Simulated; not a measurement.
# Si12H3C44 interface cell: levels of theory

The task, for Si12H3C44 interface cell: compare levels of theory; the runs are relaxing the atoms and single point.

Program: an electronic-structure code. Level of theory: DFT PBE+D3(BJ), scalar-relativistic, plane waves, PAW, and further levels as typed in the inputs. These are calculated values, not measurements.

## Step 1: The structure to begin with

It takes space group P3 (No. 143, trigonal). The conventional cell has a = 5.335 Å, b = 5.335 Å, c = 36.640 Å, α = 90.00°, β = 90.00°, γ = 120.00°. Around H (site symmetry 1) lie 1 C at 1.10 Å. C (site symmetry 1) has 1 H at 1.10 Å as nearest neighbours. Around Si (site symmetry 1) lie 4 C at 1.89 Å. C (site symmetry 1) is surrounded by 4 Si at 1.89 Å. Si (site symmetry 3) is surrounded by 4 C at 1.89 Å. C (site symmetry 3) has 4 Si at 1.89 Å as nearest neighbours. Only part of the 31 independent sites is listed.

Coordinates:

```
H C Si
1.0
     4.62000    2.66736    0.00000
    -4.62000    2.66736    0.00000
     0.00000    0.00000   36.64000
H C Si
3 44 12
Cartesian
  1.5400 4.4456 7.5000
  0.0000 1.7782 7.5000
  3.0800 1.7782 7.5000
  1.5400 4.4456 8.6000
  0.0000 1.7782 8.6000
  3.0800 1.7782 8.6000
  -3.0800 3.5565 11.1200
  0.0000 3.5565 11.1200
  -1.5400 0.8891 11.1200
  -1.5400 2.6674 13.6400
  1.5400 2.6674 13.6400
  0.0000 0.0000 13.6400
  1.5400 4.4456 16.1600
  0.0000 1.7782 16.1600
  3.0800 1.7782 16.1600
  0.0000 0.0000 19.0900
  -0.7700 1.3337 19.0900
  -2.3100 1.3337 19.0900
  -3.0800 2.6674 19.0900
  2.3100 1.3337 19.0900
  1.5400 2.6674 19.0900
  0.0000 2.6674 19.0900
  -0.7700 4.0010 19.0900
  -0.7700 1.3337 22.4400
  -1.5400 2.6674 22.4400
  -3.0800 2.6674 22.4400
  0.7700 1.3337 22.4400
  1.5400 2.6674 22.4400
  0.7700 4.0010 22.4400
  -0.7700 4.0010 22.4400
  3.0800 2.6674 22.4400
  0.0000 0.0000 25.7900
  -0.7700 1.3337 25.7900
  -2.3100 1.3337 25.7900
  -3.0800 2.6674 25.7900
  2.3100 1.3337 25.7900
  1.5400 2.6674 25.7900
  0.0000 2.6674 25.7900
  -0.7700 4.0010 25.7900
  -0.7700 1.3337 29.1400
  -1.5400 2.6674 29.1400
  -3.0800 2.6674 29.1400
  0.7700 1.3337 29.1400
  1.5400 2.6674 29.1400
  0.7700 4.0010 29.1400
  -0.7700 4.0010 29.1400
  3.0800 2.6674 29.1400
  -3.0800 3.5565 9.2300
  0.0000 3.5565 9.2300
  -1.5400 0.8891 9.2300
  -1.5400 2.6674 11.7500
  1.5400 2.6674 11.7500
  0.0000 0.0000 11.7500
  1.5400 4.4456 14.2700
  0.0000 1.7782 14.2700
  3.0800 1.7782 14.2700
  -1.5400 2.6674 16.7900
  1.5400 2.6674 16.7900
  0.0000 0.0000 16.7900
```

## Step 2: Relaxing the atoms: Si12H3C44 interface cell, no spin

input.yaml reads:

```yaml
crystal:
  lattice:
    - [4.62, 2.6673582437, 0.0]
    - [-4.62, 2.6673582437, 0.0]
    - [0.0, 0.0, 36.64]
  atoms:
    - { symbol: H, position: [1.0, 0.6666666667, 0.2046943231] }
    - { symbol: H, position: [0.3333333333, 0.3333333333, 0.2046943231] }
    - { symbol: H, position: [0.6666666667, 0.0, 0.2046943231] }
    - { symbol: C, position: [1.0, 0.6666666667, 0.2347161572] }
    - { symbol: C, position: [0.3333333333, 0.3333333333, 0.2347161572] }
    - { symbol: C, position: [0.6666666667, 0.0, 0.2347161572] }
    - { symbol: Si, position: [0.3333333333, 1.0, 0.2519104803] }
    - { symbol: Si, position: [0.6666666667, 0.6666666667, 0.2519104803] }
    - { symbol: Si, position: [0.0, 0.3333333333, 0.2519104803] }
    - { symbol: C, position: [0.3333333333, 1.0, 0.3034934498] }
    - { symbol: C, position: [0.6666666667, 0.6666666667, 0.3034934498] }
    - { symbol: C, position: [0.0, 0.3333333333, 0.3034934498] }
    - { symbol: Si, position: [0.3333333333, 0.6666666667, 0.3206877729] }
    - { symbol: Si, position: [0.6666666667, 0.3333333333, 0.3206877729] }
    - { symbol: Si, position: [0.0, 0.0, 0.3206877729] }
    - { symbol: C, position: [0.3333333333, 0.6666666667, 0.3722707424] }
    - { symbol: C, position: [0.6666666667, 0.3333333333, 0.3722707424] }
    - { symbol: C, position: [0.0, 0.0, 0.3722707424] }
    - { symbol: Si, position: [1.0, 0.6666666667, 0.3894650655] }
    - { symbol: Si, position: [0.3333333333, 0.3333333333, 0.3894650655] }
    - { symbol: Si, position: [0.6666666667, 0.0, 0.3894650655] }
    - { symbol: C, position: [1.0, 0.6666666667, 0.4410480349] }
    - { symbol: C, position: [0.3333333333, 0.3333333333, 0.4410480349] }
    - { symbol: C, position: [0.6666666667, 0.0, 0.4410480349] }
    - { symbol: Si, position: [0.3333333333, 0.6666666667, 0.4582423581] }
    - { symbol: Si, position: [0.6666666667, 0.3333333333, 0.4582423581] }
    - { symbol: Si, position: [0.0, 0.0, 0.4582423581] }
    - { symbol: C, position: [0.0, 0.0, 0.5210152838] }
    - { symbol: C, position: [0.1666666667, 0.3333333333, 0.5210152838] }
    - { symbol: C, position: [0.0, 0.5, 0.5210152838] }
    - { symbol: C, position: [0.1666666667, 0.8333333333, 0.5210152838] }
    - { symbol: C, position: [0.5, 0.0, 0.5210152838] }
    - { symbol: C, position: [0.6666666667, 0.3333333333, 0.5210152838] }
    - { symbol: C, position: [0.5, 0.5, 0.5210152838] }
    - { symbol: C, position: [0.6666666667, 0.8333333333, 0.5210152838] }
    - { symbol: C, position: [0.1666666667, 0.3333333333, 0.6124454148] }
    - { symbol: C, position: [0.3333333333, 0.6666666667, 0.6124454148] }
    - { symbol: C, position: [0.1666666667, 0.8333333333, 0.6124454148] }
    - { symbol: C, position: [0.3333333333, 0.1666666667, 0.6124454148] }
    - { symbol: C, position: [0.6666666667, 0.3333333333, 0.6124454148] }
    - { symbol: C, position: [0.8333333333, 0.6666666667, 0.6124454148] }
    - { symbol: C, position: [0.6666666667, 0.8333333333, 0.6124454148] }
    - { symbol: C, position: [0.8333333333, 0.1666666667, 0.6124454148] }
    - { symbol: C, position: [0.0, 0.0, 0.7038755459] }
    - { symbol: C, position: [0.1666666667, 0.3333333333, 0.7038755459] }
    - { symbol: C, position: [0.0, 0.5, 0.7038755459] }
    - { symbol: C, position: [0.1666666667, 0.8333333333, 0.7038755459] }
    - { symbol: C, position: [0.5, 0.0, 0.7038755459] }
    - { symbol: C, position: [0.6666666667, 0.3333333333, 0.7038755459] }
    - { symbol: C, position: [0.5, 0.5, 0.7038755459] }
    - { symbol: C, position: [0.6666666667, 0.8333333333, 0.7038755459] }
    - { symbol: C, position: [0.1666666667, 0.3333333333, 0.7953056769] }
    - { symbol: C, position: [0.3333333333, 0.6666666667, 0.7953056769] }
    - { symbol: C, position: [0.1666666667, 0.8333333333, 0.7953056769] }
    - { symbol: C, position: [0.3333333333, 0.1666666667, 0.7953056769] }
    - { symbol: C, position: [0.6666666667, 0.3333333333, 0.7953056769] }
    - { symbol: C, position: [0.8333333333, 0.6666666667, 0.7953056769] }
    - { symbol: C, position: [0.6666666667, 0.8333333333, 0.7953056769] }
    - { symbol: C, position: [0.8333333333, 0.1666666667, 0.7953056769] }
scf:
  occupations: { method: gaussian, width: 0.05 }
output:
  forces: true
  stress: false
  write_density: true
  write_potential: true
  elf: true
  volumetric_format: npy
kpoints:
  mp_grid: { grid: [6, 6, 1] }
efield:
  axis: 3
  dipole_correction: true
hamiltonian:
  xc: pbe
  dispersion: d3bj
relax:
  f_tol: 0.02
  max_steps: 120
  constraints: [{ sites: [3, 4, 5, 6, 7, 8] }]
```

Launch:

```bash
dft run input.yaml --threads 4 --pin off --max-ram 11776MiB --backend cpu --events-out ev --progress --plain --runs-dir out
```

Output:

```text
Warning: RAYON_NUM_THREADS=4 ignored (pool sized by the plan → 4); use --threads N
Engine: dft, x86_64-unknown-linux-gnu
Pseudopotentials: kind: paw
Pseudopotential: H, paw, valence charge 1, recommended cutoff 420 eV (normal), H.paw
Pseudopotential: C, paw, valence charge 4, recommended cutoff 420 eV (normal), C.paw
Pseudopotential: Si, paw, valence charge 4, recommended cutoff 420 eV (normal), Si.paw
Functional definition: PBE
  parameter kappa = 0.804
  parameter beta = 0.06672455060314922
  exchange = pbe_x(kappa = kappa, mu = beta*pi^2/3)
  correlation = pbe_c(beta = beta)
Crystal: 59 atoms, lattice volume = 903.044 Å³
Basis set: ecut = 420 eV, 17577 PW (Γ), exchange–correlation on 72×72×500 points (8 copies of the dense FFT grid, shifted against one another)
Bands: 173, of which v1, the nominal top of the filled ones, is band 114 counted from 1 (113 counted from 0)
Symmetry: 3 space group operations
Space group: P3 (ITA 143), of the structure as read, at distance tolerance 9.7e-5 Å
k-points: 8 of 36 (time reversal used)
Non-local potential: H, projectors of the file, l = 0: 2, l = 1: 1
Non-local potential: C, projectors of the file, l = 0: 2, l = 1: 2, l = 2: 1
Non-local potential: Si, projectors of the file, l = 0: 2, l = 1: 2, l = 2: 2
PAW form: soft (Blöchl's): semilocal exchange-correlation on the pseudo side does not see the compensation charge
PAW one-centre angular grid: H, 110 points (default); XC on 64 Gauss nodes
PAW one-centre angular grid: C, 110 points (default); XC on 64 Gauss nodes
PAW one-centre angular grid: Si, 110 points (default); XC on 64 Gauss nodes
Initial density: superposition of atomic densities (neutral atoms: chi_scale 0, normalization atom), corrected by the library's trained network
Initial wavefunctions: pseudopotential atomic-orbital guess
Functional: x = pbe(κ = 0.804, μ = 0.2195149727645171), c = pbe(β = 0.06672455060314922)
SCF iter   1: F=—  HF=-18718.945702 eV  |F-HF|=—  |Δ(HF+E_count)|=         —  Δρ=4.52e-3  dr2=4.79e0  ethr=1.77e-3  p=-0.271 e·Å  D=-5.43e-2 V/Å  ΔV_dip=1.99 eV  dr2_dipole=1.35e0  V_vac-E_F(+/−)=4.00/2.01 eV  ⟨swp⟩=8.2  Hψ=7849  notcnv=0  defer=241
efield: sawtooth ramp at fractional position 0.9500 (placed from the atoms, in the widest stretch of the axis that holds none; the zero of the levels goes with the place), width 0.1000; the density the first Hamiltonian is built on has a dipole p = -0.271 e·Å; the dipole correction subtracts the counter field D = -5.43e-2 V/Å, which shifts the + side's vacuum level by +1.99 eV against the − side's; the planar-averaged density in the ramp window peaks in size at 1.4e-4 e/Å³
preconditioner: auto → LDOS  [insulator: Δε(μ)=0.057 eV  Ē_g=12.667 eV  σ=0.050 eV  W_gap=0.57  n_scr=138 (ndim 8)  ℏωp=18.6 eV  f_vac=0.345  D(μ)=6.04/eV (n_scr^D=12)  ε∞_Penn≈3.2  β→1.0]
SCF iter   2: F=—  HF=-18718.840932 eV  |F-HF|=—  |Δ(HF+E_count)|=   1.05e-1  Δρ=5.27e-3  dr2=1.18e0  ethr=1.77e-3  p=-0.157 e·Å  D=-3.15e-2 V/Å  ΔV_dip=1.15 eV  dr2_dipole=6.45e-1  V_vac-E_F(+/−)=4.36/3.21 eV  ⟨swp⟩=2.0  Hψ=1793  notcnv=0  defer=352
SCF iter   3: F=—  HF=-18718.636409 eV  |F-HF|=—  |Δ(HF+E_count)|=   2.05e-1  Δρ=1.86e-3  dr2=4.41e-1  ethr=5.19e-4  p=-0.320 e·Å  D=-6.41e-2 V/Å  ΔV_dip=2.35 eV  dr2_dipole=2.11e-1  V_vac-E_F(+/−)=4.48/2.13 eV  ⟨swp⟩=2.4  Hψ=1625  notcnv=0  defer=386
SCF iter   4: F=—  HF=-18718.604113 eV  |F-HF|=—  |Δ(HF+E_count)|=   3.23e-2  Δρ=1.96e-3  dr2=2.96e-1  ethr=1.94e-4  p=-0.311 e·Å  D=-6.23e-2 V/Å  ΔV_dip=2.28 eV  dr2_dipole=2.27e-1  V_vac-E_F(+/−)=4.83/2.55 eV  ⟨swp⟩=2.1  Hψ=1645  notcnv=0  defer=397
SCF iter   5: F=—  HF=-18718.602102 eV  |F-HF|=—  |Δ(HF+E_count)|=   2.01e-3  Δρ=2.11e-3  dr2=8.96e-1  ethr=1.31e-4  p=-0.392 e·Å  D=-7.86e-2 V/Å  ΔV_dip=2.88 eV  dr2_dipole=5.05e-1  V_vac-E_F(+/−)=5.18/2.30 eV  ⟨swp⟩=1.9  Hψ=1948  notcnv=0  defer=407  recentre
[... 123 lines left out ...]
    - { symbol: Si, position: [0.3333333332999999, 1.0, 0.2519104803] }
    - { symbol: Si, position: [0.6666666667000001, 0.6666666667000001, 0.2519104803] }
    - { symbol: Si, position: [0.0, 0.33333333330000003, 0.2519104803] }
    - { symbol: C, position: [0.3333359299577814, 0.9999500480650716, 0.30335819240073264] }
    - { symbol: C, position: [0.66661411810729, 0.6666640700422184, 0.30335819240073264] }
    - { symbol: C, position: [4.995193492848826e-5, 0.33338588189271, 0.30335819240073264] }
    - { symbol: Si, position: [0.33333333333333326, 0.6666666666666667, 0.3202634896574177] }
    - { symbol: Si, position: [0.6666666666666667, 0.3333333333333334, 0.32017177632924326] }
    - { symbol: Si, position: [-3.295692263379062e-19, 4.202539132834913e-17, 0.3201693762791096] }
    - { symbol: C, position: [0.33333333333333326, 0.6666666666666667, 0.37224191879513374] }
    - { symbol: C, position: [0.6666666666666667, 0.3333333333333334, 0.3718129985488173] }
    - { symbol: C, position: [-3.295692263379062e-19, 4.202539132834913e-17, 0.3718059338830799] }
    - { symbol: Si, position: [0.9977924704043072, 0.6666929339507363, 0.38852367260875476] }
    - { symbol: Si, position: [0.33330706604926363, 0.3310995364535708, 0.38852367260875476] }
    - { symbol: Si, position: [0.6689004635464293, 0.0022075295956928698, 0.38852367260875476] }
    - { symbol: C, position: [0.9959098587418134, 0.6667192068700967, 0.44088264751143985] }
    - { symbol: C, position: [0.3332807931299033, 0.32919065187171664, 0.44088264751143985] }
    - { symbol: C, position: [0.6708093481282835, 0.004090141258186686, 0.44088264751143985] }
    - { symbol: Si, position: [0.33333333333333326, 0.6666666666666667, 0.4535194567578018] }
    - { symbol: Si, position: [0.6666666666666667, 0.3333333333333334, 0.458313062962238] }
    - { symbol: Si, position: [-3.2956922633790005e-19, 4.2025391328349135e-17, 0.45832957795526996] }
    - { symbol: C, position: [-3.2956922633789697e-19, 4.202539132834914e-17, 0.5129728985884197] }
    - { symbol: C, position: [0.1722452296097889, 0.3452704732427454, 0.5207509125494757] }
    - { symbol: C, position: [0.01180131891637931, 0.505501456210673, 0.5207219421989561] }
    - { symbol: C, position: [0.17302524363295646, 0.8277547703902113, 0.5207509125494757] }
    - { symbol: C, position: [0.4937001372942935, -0.011801318916379228, 0.5207219421989561] }
    - { symbol: C, position: [0.6666666666666667, 0.3333333333333334, 0.5128849378085583] }
    - { symbol: C, position: [0.49449854378932717, 0.5062998627057064, 0.5207219421989561] }
    - { symbol: C, position: [0.6547295267572546, 0.8269747563670435, 0.5207509125494757] }
    - { symbol: C, position: [0.1666689426833423, 0.3333582501229414, 0.6110396607168451] }
    - { symbol: C, position: [0.33333333333333326, 0.6666666666666667, 0.6110463947884424] }
    - { symbol: C, position: [0.16668930743959892, 0.8333310573166577, 0.6110396607168451] }
    - { symbol: C, position: [0.3332965002154746, 0.16663629872119518, 0.6109601558744127] }
    - { symbol: C, position: [0.6666666666666667, 0.3333333333333334, 0.6109128040702629] }
    - { symbol: C, position: [0.8333397985057207, 0.6667034997845254, 0.6109601558744127] }
    - { symbol: C, position: [0.6666417498770587, 0.833310692560401, 0.6110396607168451] }
    - { symbol: C, position: [0.8333637012788049, 0.16666020149427968, 0.6109601558744127] }
    - { symbol: C, position: [-3.2956922633791238e-19, 4.202539132834913e-17, 0.7046033001710651] }
    - { symbol: C, position: [0.16666649981057846, 0.33333219357615435, 0.7046130326819563] }
    - { symbol: C, position: [-3.370235971217328e-6, 0.4999986855472125, 0.7046029952571061] }
    - { symbol: C, position: [0.16666569376557577, 0.8333335001894215, 0.7046130326819563] }
    - { symbol: C, position: [0.5000020557831838, 3.3702359713283503e-6, 0.7046029952571061] }
    - { symbol: C, position: [0.6666666666666667, 0.3333333333333334, 0.7046138600320717] }
    - { symbol: C, position: [0.5000013144527877, 0.4999979442168163, 0.7046029952571061] }
    - { symbol: C, position: [0.6666678064238456, 0.8333343062344241, 0.7046130326819563] }
    - { symbol: C, position: [0.16666674304513013, 0.3333335060917319, 0.7986378654856934] }
    - { symbol: C, position: [0.33333333333333326, 0.6666666666666667, 0.7986614147765886] }
    - { symbol: C, position: [0.16666676304660155, 0.83333325695487, 0.7986378654856934] }
    - { symbol: C, position: [0.3333337642480869, 0.1666668684658531, 0.7986613928847816] }
    - { symbol: C, position: [0.6666666666666667, 0.3333333333333334, 0.7986380860877987] }
    - { symbol: C, position: [0.8333331042177659, 0.6666662357519129, 0.7986613928847816] }
    - { symbol: C, position: [0.666666493908268, 0.8333332369533981, 0.7986378654856934] }
    - { symbol: C, position: [0.833333131534147, 0.1666668957822341, 0.7986613928847816] }
```

It took 11 min on 4 threads of AMD EPYC 7R43 (Zen 3), shared host; peak memory 3.7 GiB.

The steps of the relaxation:

| step | energy from step 1 (eV/cell) | largest force component (eV/Å) |
| --- | --- | --- |
| 1 | 0.0000 | 2.5235 |
| 2 | -0.8435 | 1.2367 |
| 3 | -0.8000 | 2.0389 |
| 4 | -1.1686 | 0.4931 |
| 5 | -1.1909 | 0.1922 |
| 6 | -1.1959 | 0.0324 |
| 7 | -1.1966 | 0.0212 |
| 8 | -1.1968 | 0.0032 |

Step 1 is the start. Step 3 was tried and not accepted.

The cell repeats along c, and a dipole correction in the vacuum removes the field between the copies.

Atoms 4, 5, 6, 7, 8, 9 (counted from 1; the input counts from 0) are held at their places.

Density in a lattice plane of the grid's cell (edges 5.33 and 36.64 Å, at 0.329 of the third edge), which holds H and C and Si.

Ten even steps from ' ' (0.00 e/Å³) to '@' (1.81 e/Å³):
```
            
            
            
==@@==++@@==
            
==@@====%%==
            
--##----##--
            
..--..::%%::
  ::%%==  ..
  ..........
      ..++..
@@::  ....==
  ==**::  ..
    ##      
            
            
            
            
```
Columns run along the first of these edges and rows up along the second, over one cell in 6 and 20 even steps from the bottom left corner. Atoms in the plane (fractional): H at (0.33, 0.20), C at (0.33, 0.23), Si at (0.00, 0.25), C at (0.00, 0.30), Si at (0.67, 0.32), C at (0.67, 0.37), Si at (0.33, 0.39), C at (0.33, 0.44), Si at (0.67, 0.46), C at (0.17, 0.52), C at (0.67, 0.51), C at (0.17, 0.61), C at (0.67, 0.61), C at (0.17, 0.70), C at (0.67, 0.70), C at (0.17, 0.80), C at (0.67, 0.80).

ELF in the same plane.

Ten even steps from ' ' (0.00) to '@' (1.00):
```
            
            
            
##  ####  ##
            
##..####  ##
  ..    ..  
##==####--##
--++--......
==**--==##==
  **--@@..--
  ::--++==--
    ..++@@--
  ++  --::%%
==@@++**  --
  ++@@++    
            
            
            
            
```
Columns run along the first of these edges and rows up along the second, over one cell in 6 and 20 even steps from the bottom left corner. Atoms in the plane (fractional): H at (0.33, 0.20), C at (0.33, 0.23), Si at (0.00, 0.25), C at (0.00, 0.30), Si at (0.67, 0.32), C at (0.67, 0.37), Si at (0.33, 0.39), C at (0.33, 0.44), Si at (0.67, 0.46), C at (0.17, 0.52), C at (0.67, 0.51), C at (0.17, 0.61), C at (0.67, 0.61), C at (0.17, 0.70), C at (0.67, 0.70), C at (0.17, 0.80), C at (0.67, 0.80).

Both are smooth fields of the valence electrons: close to the nuclei they are not physical.

Outside the cores ELF peaks at 1.00 at H; 0.94 on the C–Si line, 0.9 Å from C; 0.94 on the C–C line, 0.8 Å from C.

(Part 1 of 2 ends here.)
